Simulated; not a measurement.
# IrO2: the cost of one run

Computed with an electronic-structure code (DFT PBE, scalar-relativistic, plane waves, PAW, unless a step's input says otherwise).

## Step 1: The structure to begin with

Symmetry: P6/mmm, No. 191, hexagonal system. The conventional cell has a = 3.735 Å, b = 3.735 Å, c = 2.597 Å, α = 90.00°, β = 90.00°, γ = 120.00°. Ir (site symmetry 6/mmm) has 12 O at 2.52 Å and 2 Ir at 2.60 Å as nearest neighbours. O (site symmetry -6m2) has 5 O at 2.16 to 2.60 Å and 6 Ir at 2.52 Å as nearest neighbours.

Coordinates:

```
Ir O
1.0
     3.73456    0.00000    0.00000
    -1.86728    3.23422    0.00000
     0.00000    0.00000    2.59731
Ir O
1 2
Direct
  0.00000 0.00000 0.00000
  0.33333 0.66667 0.50000
  0.66667 0.33333 0.50000
```

Recipe of the guess: species swapped into a database cell of LuCd2 (P6/mmm, No. 191), with Ir on the Lu sites and O on the Cd sites. Its size is a rough estimate.

## Step 2: The guess as it stands, on a coarse mesh

Input file input.yaml:

```yaml
crystal:
  lattice:
    - [3.73455682, 0.0, 0.0]
    - [-1.86727841, 3.23422108, 0.0]
    - [0.0, 0.0, 2.59731244]
  atoms:
    - { symbol: Ir, position: [0.0, 0.0, 0.0], spin: 1.0 }
    - { symbol: O, position: [0.33333333, 0.66666667, 0.5] }
    - { symbol: O, position: [0.66666667, 0.33333333, 0.5] }
basis:
  ecutwfc: 420
kpoints:
  mp_grid: { grid: [6, 6, 6] }
hamiltonian:
  xc: pbe
scf:
  occupations: { method: gaussian, width: 0.1 }
  lower_state_search: "off"
output:
  forces: true
  stress: true
  eigenvalues: true
  populations: true
magnetization:
  spin_polarized: true
```

The run is started by

```console
$ dft run input.yaml --threads 1 --pin off --max-ram 2048MiB --backend cpu --events-out ev --progress --plain --runs-dir out
```

What time and memory should one allow on 1 thread of Intel Xeon Platinum 8375C at 2.90GHz (Ice Lake), shared host?

About 3 s, with a peak of 0.32 GiB.
